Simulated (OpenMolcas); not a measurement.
# A workflow on CH4ClFOSi (SMILES C[Si](O)(F)Cl), part 2 of 3

OpenMolcas 26.06. Earlier steps stand in the parts before.

### Step 5. An energy scan at SC-NEVPT2(2,2)/ANO-R1 (sfX2C, RICD fitting, pt2 variant SC-NEVPT2) (run 4)

File step4.inp:

```
>>> EXPORT MOLCAS_PRINT=2
>>> COPY $CurrDir/step2.RasOrb $Project.RasOrb
>>> ForEach K in (1, 2, 3, 4, 5, 6, 7, 8, 9)
&GATEWAY
Coord
$CurrDir/point$K.xyz
Basis
ANO-R1
Group
NoSym
RICD
&SEWARD
&RASSCF
FileOrb
$Project.RasOrb
Spin
1
Nactel
2 0 0
Inactive
28
Ras2
2
OrbListing
Nothing
&CASPT2
SC-NEVPT2
Frozen
13
>>> EndDo
```

On the command line:

```
$ export MOLCAS_MEM=1860
$ pymolcas step4.inp > step4.log
```

The program printed:

```text
--- Start Module: gateway ---

                                              &GATEWAY

                       available to each process: 1.9 GB of memory, 1 thread

++    Symmetry information:
      ---------------------

                    Character Table for C1

                             E
                    a        1  x, y, xy, Rz, z, xz, Ry, yz, Rx, I
--

++    Basis set information:
      ----------------------

      Basis set label: C.ANO-R...3S2P1D.

      Electronic valence basis set:
      ------------------
      Associated Effective Charge   6.000000 au
      Associated Actual Charge      6.000000 au
      Nuclear Model: Finite nucleus - Gaussian distribution
        Gaussian exponent, Xi/bohr**(-2):  6.80775E+08

      Shell  nPrim  nBasis  Cartesian Spherical Contaminant
         s      12       3        X
         p       7       2        X
         d       3       1                 X

      Basis set label: SI.ANO-R...4S3P1D.

      Electronic valence basis set:
      ------------------
      Associated Effective Charge  14.000000 au
      Associated Actual Charge     14.000000 au
      Nuclear Model: Finite nucleus - Gaussian distribution
        Gaussian exponent, Xi/bohr**(-2):  4.34677E+08

      Shell  nPrim  nBasis  Cartesian Spherical Contaminant
         s      16       4        X
         p      11       3        X
         d       7       1                 X

      Basis set label: O.ANO-R...3S2P1D.

      Electronic valence basis set:
      ------------------
      Associated Effective Charge   8.000000 au
      Associated Actual Charge      8.000000 au
      Nuclear Model: Finite nucleus - Gaussian distribution
        Gaussian exponent, Xi/bohr**(-2):  5.86314E+08

      Shell  nPrim  nBasis  Cartesian Spherical Contaminant
         s      13       3        X
         p       8       2        X
         d       4       1                 X

      Basis set label: F.ANO-R...3S2P1D.

      Electronic valence basis set:
      ------------------
      Associated Effective Charge   9.000000 au
      Associated Actual Charge      9.000000 au
      Nuclear Model: Finite nucleus - Gaussian distribution
        Gaussian exponent, Xi/bohr**(-2):  5.35469E+08

      Shell  nPrim  nBasis  Cartesian Spherical Contaminant
         s      13       3        X
         p       8       2        X
         d       4       1                 X

      Basis set label: CL.ANO-R...4S3P1D.

      Electronic valence basis set:
      ------------------
      Associated Effective Charge  17.000000 au
      Associated Actual Charge     17.000000 au
      Nuclear Model: Finite nucleus - Gaussian distribution
        Gaussian exponent, Xi/bohr**(-2):  3.84638E+08

      Shell  nPrim  nBasis  Cartesian Spherical Contaminant
         s      17       4        X
         p      11       3        X
         d       7       1                 X

      Basis set label: H.ANO-R...2S1P.

      Electronic valence basis set:
      ------------------
      Associated Effective Charge   1.000000 au
      Associated Actual Charge      1.000000 au
      Nuclear Model: Finite nucleus - Gaussian distribution
        Gaussian exponent, Xi/bohr**(-2):  2.12482E+09

      Shell  nPrim  nBasis  Cartesian Spherical Contaminant
         s       7       2        X
         p       4       1        X
--

++    Molecular structure info:
      -------------------------

                    ************************************************
                    **** Cartesian Coordinates / bohr, angstrom ****
                    ************************************************

     Center  Label                x              y              z                     x              y              z
        1      C1              -2.005846      -0.309530       0.876406             -1.061448      -0.163796       0.463774
        2      SI2              1.213680       0.440692      -0.163321              0.642252       0.233204      -0.086426
        3      O3               2.133599      -1.647456      -2.212729              1.129052      -0.871796      -1.170926
[... 5 lines of this table left out ...]
        9      H9               3.516213      -1.394618      -3.039813              1.860700      -0.738000      -1.608600

                    ***************************************
                    *    InterNuclear Distances / bohr    *
                    ***************************************

               1 C1            2 SI2           3 O3            4 F4            5 CL5           6 H6
    1 C1       0.000000
    2 SI2      3.465431        0.000000
    3 O3       5.335523        3.067032        0.000000
    4 F4       5.316695        3.007123        4.973081        0.000000
[... 4 lines of this table left out ...]
    9 H9       6.856189        4.116336        1.630833        5.564464        5.923145        7.304012

               7 H7            8 H8            9 H9
    7 H7       0.000000
    8 H8       3.352136        0.000000
    9 H9       8.505108        7.357561        0.000000

                    *******************************************
                    *    InterNuclear Distances / angstrom    *
                    *******************************************

               1 C1            2 SI2           3 O3            4 F4            5 CL5           6 H6
    1 C1       0.000000
    2 SI2      1.833827        0.000000
    3 O3       2.823437        1.623003        0.000000
    4 F4       2.813474        1.591301        2.631641        0.000000
[... 4 lines of this table left out ...]
    9 H9       3.628139        2.178271        0.863000        2.944588        3.134393        3.865117

[... 140 lines left out ...]
                                         RASSCF iterations: Energy and convergence statistics
[... 22 lines left out ...]
      conf/sym  11     Coeff  Weight
[... 24 lines left out ...]
      Final state energy(ies):
[... 92 lines left out ...]
      Spin density orbitals for root   1 are written to the SPDORB.1 file
[... 93 lines left out ...]
      Reference energy:        -965.4013051215
[... 16 lines left out ...]
      Total energy:            -966.1384894964
[... 320 lines left out ...]
      Convergence after 13 iterations
[... 16 lines left out ...]
      Natural orbitals and occupation numbers for root  1
[... 23 lines left out ...]
::    RASSCF root number  1 Total energy:   -965.41357161
[... 101 lines left out ...]
 ###    WARNING: User changed nr of frozen orbitals.                         ###
[... 84 lines left out ...]
      Total energy:            -966.1522533791
[... 15 lines left out ...]
      Reference weight:           0.81555
[... 326 lines left out ...]
      Note: transformation to natural orbitals
[... 12 lines left out ...]
      *                                                    Final results                                                     *
[... 20 lines left out ...]
      Von Neumann Entropy (Root   1) =  0.09634
[... 146 lines left out ...]
      Imaginary shift                            0.00
[... 40 lines left out ...]
      Reference weight:           0.81430
[... 27 lines left out ...]
::    SC-NEVPT2 Root  1     Total energy:   -966.14586443
[... 315 lines left out ...]
      printout of CI-coefficients larger than  0.05 for root  1
[... 12 lines left out ...]
++    Final optimization conditions:
[... 46 lines left out ...]
      Dipole Moment (debye):
[... 135 lines left out ...]
 Compute H0 matrices for state    1
[... 29 lines left out ...]
  FINAL SC-NEVPT2 RESULT:
[... 246 lines left out ...]
      Nuclear repulsion energy =  311.85741521
[... 90 lines left out ...]
      energy=    -965.336142
[... 15 lines left out ...]
      RASSCF energy for state  1                   -965.33614193
[... 101 lines left out ...]
      Natural orbitals for root   1 are written to the RASORB.1 file
[... 92 lines left out ...]
  FINAL PC-NEVPT2 RESULT:
[... 15 lines left out ...]
      Reference energy:        -965.3361419311
[... 313 lines left out ...]
                                         RASSCF iterations: Energy and convergence statistics
[... 22 lines left out ...]
      conf/sym  11     Coeff  Weight
[... 24 lines left out ...]
      Final state energy(ies):
[... 92 lines left out ...]
      Spin density orbitals for root   1 are written to the SPDORB.1 file
[... 93 lines left out ...]
      Reference energy:        -965.2906014071
[... 16 lines left out ...]
      Total energy:            -966.0199491910
[... 320 lines left out ...]
      Convergence after 13 iterations
[... 16 lines left out ...]
      Natural orbitals and occupation numbers for root  1
[... 23 lines left out ...]
::    RASSCF root number  1 Total energy:   -965.25685103
[... 101 lines left out ...]
 ###    WARNING: User changed nr of frozen orbitals.                         ###
[... 84 lines left out ...]
      Total energy:            -965.9760372099
[... 15 lines left out ...]
      Reference weight:           0.81689
[... 326 lines left out ...]
      Note: transformation to natural orbitals
[... 12 lines left out ...]
      *                                                    Final results                                                     *
[... 20 lines left out ...]
      Von Neumann Entropy (Root   1) =  0.89501
[... 146 lines left out ...]
      Imaginary shift                            0.00
[... 40 lines left out ...]
      Reference weight:           0.81948
[... 27 lines left out ...]
::    SC-NEVPT2 Root  1     Total energy:   -965.95017222
[... 315 lines left out ...]
      printout of CI-coefficients larger than  0.05 for root  1
[... 12 lines left out ...]
++    Final optimization conditions:
[... 46 lines left out ...]
      Dipole Moment (debye):
[... 11 lines left out ...]
      LoProp population analysis for root number:  1
      -----------------------------------------------

++    LoProp analysis:
      ----------------

++    Static properties:
      ------------------

      LoProp Charges per center

                   C1       SI2      O3       F4       CL5      H6       H7       H8       H9
      Nuclear      6.0000  14.0000   8.0000   9.0000  17.0000   1.0000   1.0000   1.0000   1.0000
      Electronic  -7.0192 -12.6823  -8.3680  -9.4659 -17.2696  -0.7307  -0.7286  -0.7349  -1.0008

      Total       -1.0192   1.3177  -0.3680  -0.4659  -0.2696   0.2693   0.2714   0.2651  -0.0008
--

      Natural Bond Order analysis for root number:  1

++    Natural Bond Order analysis
      ---------------------------
      Based on LoProp computed density
      -------------------------------------------------------------------------------------
      Atom A       Atom B       Bond Order
      -------------------------------------------------------------------------------------
      NBO located      0.996 non-bonded electrons on atom C1
      NBO located      0.994 non-bonded electrons on atom SI2
      NBO located      1.000 non-bonded electrons on atom SI2
      NBO located      1.000 non-bonded electrons on atom SI2
      NBO located      0.998 non-bonded electrons on atom SI2
      NBO located      0.998 non-bonded electrons on atom SI2
      NBO located      0.999 non-bonded electrons on atom O3
      NBO located      1.000 non-bonded electrons on atom F4
      NBO located      1.000 non-bonded electrons on atom F4
      NBO located      0.996 non-bonded electrons on atom CL5
      NBO located      0.998 non-bonded electrons on atom CL5
      NBO located      1.000 non-bonded electrons on atom CL5
      NBO located      1.000 non-bonded electrons on atom CL5
      NBO located      1.000 non-bonded electrons on atom CL5
      NBO located      1.000 non-bonded electrons on atom CL5
      The remaining   16.650 electrons are to be considered as diffuse
--

--

      Average orbitals are written to the RASORB file
      Natural orbitals for root   1 are written to the RASORB.1 file
      Spin density orbitals for root   1 are written to the SPDORB.1 file

--- Stop Module: rasscf /rc=_RC_ALL_IS_WELL_ ---
--- Module rasscf spent 2 seconds ---

--- Start Module: caspt2 ---

                                              &CASPT2

                       available to each process: 1.9 GB of memory, 1 thread

 ###############################################################################
 ###    WARNING: User changed nr of frozen orbitals.                         ###
 ###############################################################################

++    Wave function specifications:
      -----------------------------

      Number of closed shell electrons          30
      Number of electrons in active shells       2
      Max number of holes in RAS1 space          0
      Max number of electrons in RAS3 space      0
      Number of inactive orbitals               15
      Number of active orbitals                  2
      Number of secondary orbitals              68
      Spin quantum number                      0.0
      State symmetry                             1
      Number of CSFs                             3
      Number of CASSCF root(s) available         1
      NEVPT2 state passed to geometry opt.       1
      A file JOBMIX will be created
      This is a CASSCF or RASSCF reference function
--

++    Orbital specifications:
      -----------------------

      Symmetry species                           1
                                                 a
      Frozen orbitals                           13
      Inactive orbitals                         15
      Active orbitals                            2
      Secondary orbitals                        68
      Deleted orbitals                           0
      Number of basis functions                 98
--

++    NEVPT2 specifications:
      ----------------------

      Type of calculation                        SS-NEVPT2
      Internal contraction for energies          partially and strongly contracted
                                                 (PC-NEVPT2 and SC-NEVPT2)
      Denominator threshold for SC-NEVPT2        1.00E-09
      Fock operator                              state-specific
      0th-order Hamiltonian                      DYALL
      IPEA shift                                 0.00
      Real shift                                 0.00
      Imaginary shift                            0.00
      The input orbitals will be transformed to quasi-canonical
--

--------------------------------------------------------------------------------
 Estimated memory requirements:
  POLY3 :                   250070
  RHS:                      841940
  SIGMA :                   813040
  PRPCTL:                        0
 Available workspace:    232484308

++ NEVPT2 computation for group   1

********************************************************************************
 Multi-State initialization phase begins for group   1
--------------------------------------------------------------------------------
********************************************************************************
 Compute H0 matrices for state    1
--------------------------------------------------------------------------------
--------------------------------------------------------------------------------
 H0 matrices have been computed.

********************************************************************************
  NEVPT2 EQUATION SOLUTION
--------------------------------------------------------------------------------

  Total nr of NEVPT2 parameters:
   Before reduction:      708635
   After  reduction:      696742

 Variance of |WF0>:       2.8030118136
-----------------------------------------------------------------------------------------------------------------------------

  FINAL PC-NEVPT2 RESULT:

      Reference energy:        -965.2338312249
      E2 (Non-variational):      -0.7079438505
      E2 (Variational):          -0.7079438505
      Total energy:            -965.9417750755
      Residual norm:              0.0000000000
      Reference weight:           0.82053

      Contributions to the PC-NEVPT2 correlation energy
      Active & Virtual Only:         -0.0000867995
      One Inactive Excited:          -0.0505693183
      Two Inactive Excited:          -0.6572877327

  FINAL SC-NEVPT2 RESULT:

      Reference energy:        -965.2338312249
      E2 (Non-variational):      -0.7078996607
      E2 (Variational):          -0.7078996607
      Total energy:            -965.9417308856
      Residual norm:              0.0000000000
      Reference weight:           0.82059

      Contributions to the SC-NEVPT2 correlation energy
      Active & Virtual only:         -0.0000868160
      One Inactive Excited:          -0.0505256883
      Two Inactive Excited:          -0.6572871564

   (Skip denominator check etc. with SC-NEVPT2 wavefunction)

   (Skipping property calculation,
    use PROP keyword to activate)
--

  Total SC-NEVPT2 energies:
::    SC-NEVPT2 Root  1     Total energy:   -965.94173089

  A NEW JOBIPH FILE NAMED 'JOBMIX' IS PREPARED.
********************************************************************************
--- Stop Module: caspt2 /rc=_RC_ALL_IS_WELL_ ---

>>> END FOREACH

.##################.
.# Happy landing! #.
.##################.

    Timing: Wall=52.73 User=49.08 System=2.73
```

Wall time 53 s (1 thread of AMD EPYC 9R45 (Zen 5), shared host); peak memory 0.091 GiB.

The scan, from its lowest point:

| H9–O3 (Å) | energy (kJ/mol) |
| --- | --- |
| 0.863 | 35.9 |
| 0.958 | 0.0 |
| 1.054 | 16.5 |
| 1.198 | 87.7 |
| 1.390 | 208.5 |
| 1.629 | 347.1 |
| 1.917 | 462.8 |
| 2.300 | 530.3 |
| 2.875 | 552.5 |

(Part 2 of 3 ends here.)
